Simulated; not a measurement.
Here is a calculation.

The input input.yaml:

```yaml
crystal:
  lattice:
    - [0.0, 3.03744723, 3.03744723]
    - [3.03744723, 0.0, 3.03744723]
    - [3.03744723, 3.03744723, 0.0]
  atoms:
    - { symbol: Pt, position: [0.0, 0.0, 0.0] }
    - { symbol: Se, position: [0.25, 0.25, 0.25] }
hamiltonian:
  xc: r2scan
  pseudopotentials: { kind: paw }
  dispersion: d3bjatm
kpoints:
  mp_grid: { grid: [8, 8, 8] }
scf:
  occupations: { method: fermi_dirac, width: 0.05 }
output:
  forces: true
  stress: true
  eigenvalues: true
relax:
  f_tol: 0.01
  max_steps: 40
  cell: { stress_tol: 0.05 }
```

Potentials or basis: built-in PAW.

Command:

```sh
$ dft run input.yaml --threads 2 --pin off --max-ram 5632MiB --backend cpu --events-out ev --progress --plain --runs-dir out
```

Task: Predict the relaxed volume.

Result: 22.25 Å³/atom.

Task: Estimate the relaxed cell.

Result: a = 3.978 Å, b = 3.978 Å, c = 3.978 Å, α = 60.00°, β = 60.00°, γ = 60.00°.

Task: Estimate the band gap on the k mesh.

Result: None (metal or under the smearing width).

Final structure:
```
CELL_PARAMETERS angstrom
0.00000 2.81273 2.81273
2.81273 0.00000 2.81273
2.81273 2.81273 0.00000
ATOMIC_POSITIONS crystal
Pt 0.00000 0.00000 0.00000
Se 0.25000 0.25000 0.25000
```

Caveat: the volume moved by over 15 %; pairwise dispersion overbinds metals, which lowers pressure and volume; the PAW data sets come from PBE, with cores solved anew for the run's functional, which leaves a small shift of forces and pressure. The run has no spin-orbit coupling, so splittings on Pt are missing.

Run time: the run behind this (2 atoms in its input) took 22 s (wall time) on 2 threads of Arm Neoverse V2, with a peak memory of 0.5 GiB. The host was shared, and the program was a development build.
